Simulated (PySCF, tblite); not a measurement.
# C₄H₉GeNOSi: geometry, infrared bands and NMR shifts

Wanted: the infrared bands and NMR shifts of C₄H₉GeNOSi (`[SiH3]n1ccc([O][GeH3])c1`), by calculation.

Programs: tblite 0.8.0 and PySCF 2.14.0, with density-fitted response routines of our own. Each step states its level of theory. These are calculated values for one molecule in the gas phase, unless marked as measured. Atoms count from 0, in the outputs and in this text.

## (1) The starting structure

17 atoms, charge 0, multiplicity 1; geometry from: force field or distance geometry start.

Bonds of the start (Å): Si0–N1 1.80, N1–C2 1.35, C2–C3 1.39, C3–C4 1.38, C4–O5 1.40, O5–Ge6 1.82, C4–C7 1.39, C7–N1 1.34, Si0–H8 1.47, Si0–H9 1.47, Si0–H10 1.47, C2–H11 1.07, C3–H12 1.08, Ge6–H13 1.55, Ge6–H14 1.55, Ge6–H15 1.54, C7–H16 1.08.

## (2) Geometry optimisation with GFN2-xTB

What the job is given:

```
{"job": {"kind": "relax", "xc": "GFN2-xTB", "basis": "xTB"}, "charge": 0, "multiplicity": 1}
Si     2.760500     0.975100    -0.101700
N      1.289000    -0.039800    -0.301700
C      1.276800    -1.315000    -0.745900
C     -0.023000    -1.796600    -0.705700
C     -0.794900    -0.789200    -0.166500
O     -2.174000    -0.869100     0.053500
Ge    -3.137100     0.505800     0.747000
C      0.048300     0.290700     0.077700
H      3.738100     0.629700    -1.139200
H      3.335500     0.743700     1.230800
H      2.375500     2.392500    -0.232400
H      2.132700    -1.858700    -1.095400
H     -0.360900    -2.787500    -0.985900
H     -2.580800     0.863800     2.150200
H     -4.626300     0.085100     0.873800
H     -3.028000     1.737100    -0.169100
H     -0.238300     1.244600     0.500700
```

On the command line:

```
OMP_NUM_THREADS=1 python probes_run.py task.json out
```

This one command runs all jobs of the session in turn.

Standard output:

```text
step      E/eV     max force
  0    -648.49519    2.353
  1    -648.63230    0.727
  2    -648.65827    0.653
  3    -648.71611    0.375
  4    -648.72514    0.327
  5    -648.73867    0.296
  6    -648.75024    0.345
  7    -648.76990    0.381
  8    -648.78050    0.272
  9    -648.78553    0.160
 10    -648.78793    0.126
 11    -648.78971    0.114
 12    -648.79094    0.089
 13    -648.79160    0.071
 14    -648.79205    0.061
 15    -648.79248    0.076
 16    -648.79282    0.058
 17    -648.79302    0.028
 18    -648.79313    0.028
 19    -648.79326    0.038
 20    -648.79345    0.059
 21    -648.79372    0.065
 22    -648.79403    0.051
 23    -648.79429    0.037
 24    -648.79449    0.037
 25    -648.79470    0.048
 26    -648.79496    0.047
 27    -648.79529    0.053
 28    -648.79565    0.062
 29    -648.79602    0.053
 30    -648.79636    0.058
 31    -648.79661    0.046
 32    -648.79677    0.032
 33    -648.79692    0.043
 34    -648.79712    0.047
 35    -648.79735    0.050
 36    -648.79753    0.035
 37    -648.79762    0.018
 38    -648.79768    0.026
 39    -648.79774    0.028
 40    -648.79782    0.022
 41    -648.79789    0.015
 42    -648.79794    0.016
 43    -648.79798    0.019
 44    -648.79801    0.017
 45    -648.79804    0.016
 46    -648.79809    0.016
 47    -648.79814    0.018
 48    -648.79819    0.018
 49    -648.79824    0.016
 50    -648.79826    0.011
 51    -648.79827    0.008
```

Relaxation path: (not every step is listed)

```
step  energy from step 0 (eV)  largest force (eV/Å)
   0                   0.0000                2.3527
   1                  -0.1371                0.7265
   2                  -0.1631                0.6528
   3                  -0.2209                0.3749
   4                  -0.2300                0.3272
   5                  -0.2435                0.2955
   6                  -0.2550                0.3454
   7                  -0.2747                0.3814
   8                  -0.2853                0.2723
  11                  -0.2945                0.1137
  14                  -0.2969                0.0606
  17                  -0.2978                0.0276
  20                  -0.2983                0.0588
  23                  -0.2991                0.0366
  26                  -0.2998                0.0467
  29                  -0.3008                0.0527
  32                  -0.3016                0.0317
  35                  -0.3022                0.0498
  38                  -0.3025                0.0259
  41                  -0.3027                0.0154
  44                  -0.3028                0.0172
  46                  -0.3029                0.0163
  47                  -0.3030                0.0179
  48                  -0.3030                0.0185
  49                  -0.3030                0.0159
  50                  -0.3031                0.0106
  51                  -0.3031                0.0082
```

Distances of close pairs at the start and the end, largest changes first:

```
   bond  before (Å)  after (Å)  change (Å)
 O5–Ge6       1.816      1.745      -0.071
Ge6–H14       1.553      1.488      -0.065
 Si0–N1       1.799      1.746      -0.052
Ge6–H13       1.551      1.504      -0.048
  C3–C4       1.379      1.420      +0.041
  C4–O5       1.399      1.360      -0.039
  N1–C7       1.339      1.375      +0.036
Ge6–H15       1.539      1.503      -0.035
```

The next job starts from the end point, and lists it.

## (3) Vibrational analysis with GFN2-xTB

What the job is given:

```
{"job": {"kind": "ir", "xc": "GFN2-xTB", "basis": "xTB"}, "charge": 0, "multiplicity": 1}
Si     2.775986     0.934683    -0.103970
N      1.325065    -0.018502    -0.294550
C      1.246525    -1.303315    -0.757497
C     -0.036097    -1.751790    -0.675664
C     -0.799117    -0.688045    -0.125599
O     -2.137261    -0.754408     0.106509
Ge    -3.147613     0.510165     0.759774
C      0.058978     0.348002     0.096430
H      3.692272     0.478530    -1.145209
H      3.330928     0.709636     1.233483
H      2.372586     2.327480    -0.280457
H      2.123455    -1.804042    -1.117217
H     -0.413843    -2.711348    -0.966068
H     -2.684527     0.880824     2.141548
H     -4.462495    -0.185780     0.748419
H     -3.108677     1.718498    -0.133665
H     -0.143164     1.321441     0.503824
```

Standard output:

```text
mode    cm-1     km/mol
  1      27.7      0.36
  2      55.7      1.85
  3      72.4      0.54
  4      99.5      0.20
  5     146.8      0.05
  6     197.5      1.22
  7     318.2      1.94
  8     320.9     13.57
  9     440.1      9.10
 10     522.6    101.75
 11     554.8     23.89
 12     568.6     90.37
 13     588.0     46.56
 14     588.2     71.54
 15     610.0     13.58
 16     629.4    111.76
 17     703.4      0.99
 18     718.4    314.39
 19     752.2    176.20
 20     764.8    144.78
 21     774.6     51.25
 22     780.9    134.74
 23     794.7    189.56
 24     796.1    388.94
 25     813.4      4.97
 26     829.9    153.49
 27     943.9     27.80
 28     999.7     74.02
 29    1075.1     11.01
 30    1116.7     31.18
 31    1176.6     18.04
 32    1311.0    530.97
 33    1322.5      2.69
 34    1395.2     18.50
 35    1501.7     41.74
 36    1609.9    118.56
 37    1930.0    103.85
 38    1985.0    534.33
 39    2100.3    372.32
 40    2249.0    320.13
 41    2290.6    187.20
 42    2297.1    291.26
 43    3121.5     39.22
 44    3156.8     19.26
 45    3177.4     22.16
```

The strongest bands and the atoms that carry them (share of the mass-weighted mode):

```
cm⁻¹  km/mol                                 atoms
 718   314.4  O5 32 %, H15 12 %, H13 12 %, C3 11 %
 795   189.6          H14 54 %, H15 20 %, H13 18 %
 796   388.9            H9 30 %, H10 29 %, H8 26 %
1311   531.0             N1 34 %, C4 29 %, C7 13 %
1985   534.3                    H15 52 %, H13 47 %
2100   372.3                              H14 93 %
2249   320.1                               H9 95 %
2297   291.3                               H8 91 %
```

## (4) NMR shieldings: PBE0/pcSseg-1

Settings changed since step 3:

```diff
@@ -1,2 +1,2 @@
-{"job": {"kind": "ir", "xc": "GFN2-xTB", "basis": "xTB"}, "charge": 0, "multiplicity": 1}
+{"job": {"kind": "nmr", "xc": "PBE0", "basis": "pcSseg-1"}, "charge": 0, "multiplicity": 1}
 Si     2.775986     0.934683    -0.103970
```

Level: GIAO PBE0/pcSseg-1 NMR shielding, non-relativistic, gas phase.

Standard output:

```text
coarse grid: 67096 points
cycle   1  E = -2653.1979400381  dE =  7.279e-01  |g| = 1.076e+00  |ddm| = 4.048e+00
cycle   2  E = -2653.0024045935  dE =  1.955e-01  |g| = 1.446e+00  |ddm| = 1.825e+00
cycle   3  E = -2653.3070949435  dE = -3.047e-01  |g| = 3.119e-01  |ddm| = 1.415e+00
cycle   4  E = -2653.3250646183  dE = -1.797e-02  |g| = 8.716e-02  |ddm| = 3.048e-01
cycle   5  E = -2653.3262515215  dE = -1.187e-03  |g| = 3.135e-02  |ddm| = 8.886e-02
cycle   6  E = -2653.3264578056  dE = -2.063e-04  |g| = 8.039e-03  |ddm| = 2.887e-02
cycle   7  E = -2653.3264705595  dE = -1.275e-05  |g| = 1.250e-03  |ddm| = 7.138e-03
cycle   8  E = -2653.3264708622  dE = -3.027e-07  |g| = 4.699e-04  |ddm| = 1.358e-03
final grid: 140344 points
cycle   9  E = -2653.3264601120  dE =  4.032e-09  |g| = 6.790e-04  |ddm| = 2.289e-03
cycle  10  E = -2653.3264599457  dE =  1.663e-07  |g| = 1.058e-03  |ddm| = 1.512e-03
cycle  11  E = -2653.3264602191  dE = -2.734e-07  |g| = 1.105e-04  |ddm| = 9.599e-04
cycle  12  E = -2653.3264602216  dE = -2.474e-09  |g| = 1.422e-05  |ddm| = 8.850e-05
cycle  13  E = -2653.3264602216  dE = -3.729e-11  |g| = 7.393e-06  |ddm| = 1.883e-05
converged SCF energy = -2653.3264602216

GIAO shielding tensors (ppm)
atom      isotropic    diamagn.    paramagn.     s11        s22        s33       span
  0 Si     399.466     880.508    -481.042    357.945    383.463    456.991     99.047
  1 N      122.174     332.919    -210.746     34.960    116.888    214.673    179.712
  2 C       59.749     251.422    -191.672    -17.834     61.781    135.302    153.137
  3 C       74.937     255.369    -180.433      5.492     67.417    151.900    146.408
  4 C       28.471     254.782    -226.311    -29.961     23.056     92.318    122.279
  5 O      282.146     403.759    -121.613    196.235    294.106    356.097    159.862
  6 Ge    1419.274    2756.183   -1336.908   1301.276   1313.689   1642.858    341.582
  7 C       79.757     258.765    -179.008     19.308     83.712    136.250    116.942
  8 H       26.738      28.905      -2.166     22.874     25.649     31.692      8.818
  9 H       26.611      28.963      -2.352     23.322     24.250     32.262      8.940
 10 H       26.703      29.599      -2.895     22.688     26.057     31.364      8.677
 11 H       25.269      31.225      -5.956     21.508     26.420     27.878      6.370
 12 H       25.373      31.955      -6.583     22.645     26.305     27.169      4.524
 13 H       26.659      29.084      -2.425     20.365     22.514     37.100     16.735
 14 H       26.878      28.328      -1.450     19.405     22.703     38.524     19.119
 15 H       26.674      29.054      -2.379     20.409     22.531     37.084     16.675
 16 H       25.654      35.868     -10.214     21.163     25.649     30.150      8.987
```

Run time: 41 s. Hardware: 1 thread of Arm Neoverse V1, shared host; peak memory 0.88 GiB.

The references, computed at this level on geometries of the same kind, shield at (ppm): 1H TMS 31.72, 13C TMS 186.9, 29Si TMS 349.2, 15N NH3 267.7, 17O H2O 336.1, 73Ge GeMe4 1331. Their shielding less the atom's gives the shift. The references are single molecules in the gas phase, so shifts against H2O, NH3, PH3, H3PO4 or CFCl3 are not on the usual liquid scales and can be off by tens of ppm. Atoms listed in one row are averaged.

```
        atoms                                         environment  σ (ppm)  δ (ppm)
           C4                      aromatic carbon bearing oxygen     28.5    158.5
           C2                 aromatic CH next to a ring nitrogen     59.7    127.2
           C3                                         aromatic CH     74.9    112.0
           C7                 aromatic CH next to a ring nitrogen     79.8    107.2
          H11  hydrogen on an aromatic CH next to a ring nitrogen    25.27     6.45
          H12                          hydrogen on an aromatic CH    25.37     6.34
          H16  hydrogen on an aromatic CH next to a ring nitrogen    25.65     6.06
  H8, H9, H10                   hydrogen on a silicon bonded to N    26.68     5.03
H13, H14, H15                 hydrogen on a germanium bonded to O    26.74     4.98
          Si0                            silicon bonded to N, 3 H    399.5    -50.3
           N1                          pyrrole-type ring nitrogen    122.2    145.6
           O5                              oxygen bonded to C, Ge    282.1     53.9
          Ge6                          germanium bonded to O, 3 H     1419      -88
```

Charges from the same density, by scheme (e):

```
atoms  Mulliken    IAO  Hirshfeld  ESP fit
  Si0      0.65   0.76       0.38     0.49
   N1     -0.71  -0.35      -0.11    -0.04
   C2      0.19  -0.10      -0.03    -0.19
   C3     -0.20  -0.24      -0.11    -0.40
   C4      0.23   0.16       0.03     0.39
   O5     -0.71  -0.56      -0.22    -0.40
  Ge6      0.52   0.74       0.40     0.45
   C7      0.10  -0.20      -0.08    -0.41
```

Mayer bond orders: Si0–N1 0.84, N1–C2 1.12, C2–C3 1.55, C3–C4 1.35, C4–O5 0.94, O5–Ge6 0.80, C4–C7 1.50, C7–N1 1.06.

Ring of atoms N1, C2, C3, C4, C7: NICS(0) -13.6, NICS(1) -10.2, NICS(1)zz -25.8 ppm (means of both faces).

## (5) Summary of results

```
                                                              quantity                             value
                             strongest single infrared mode (GFN2-xTB)             1985 cm⁻¹, 534 km/mol
                                          zero-point energy (GFN2-xTB)                     68.9 kcal/mol
                                13C shifts against TMS (PBE0/pcSseg-1)    158.5, 127.2, 112.0, 107.2 ppm
1H shifts against TMS (PBE0/pcSseg-1, means over atoms taken as alike)  6.45, 6.34, 6.06, 5.03, 4.98 ppm
                               29Si shifts against TMS (PBE0/pcSseg-1)                         -50.3 ppm
                                15N shifts against NH3 (PBE0/pcSseg-1)                         145.6 ppm
                                17O shifts against H2O (PBE0/pcSseg-1)                          53.9 ppm
                             73Ge shifts against GeMe4 (PBE0/pcSseg-1)                           -88 ppm
```

What this shows: The optimisation took 51 steps and gained 0.303 eV; among the close pairs (by a distance rule), O5–Ge6 changed most, from 1.816 to 1.745 Å. All 45 modes are real, so the xTB geometry is a minimum. The strongest single mode, at 1985 cm⁻¹, moves mainly H15 and H13. Unscaled tight-binding wavenumbers are off by several per cent, some by more. Its intensities can rank the bands wrongly. At PBE0/pcSseg-1: The widest tensor belongs to Ge6: span 342 ppm, with a paramagnetic part of -1337 ppm. NICS(1)zz of -26 ppm above the planar ring from N1 marks a diatropic (aromatic) ring current. Spin-orbit coupling is left out, which matters for shieldings and couplings at and beside the heavy atoms.
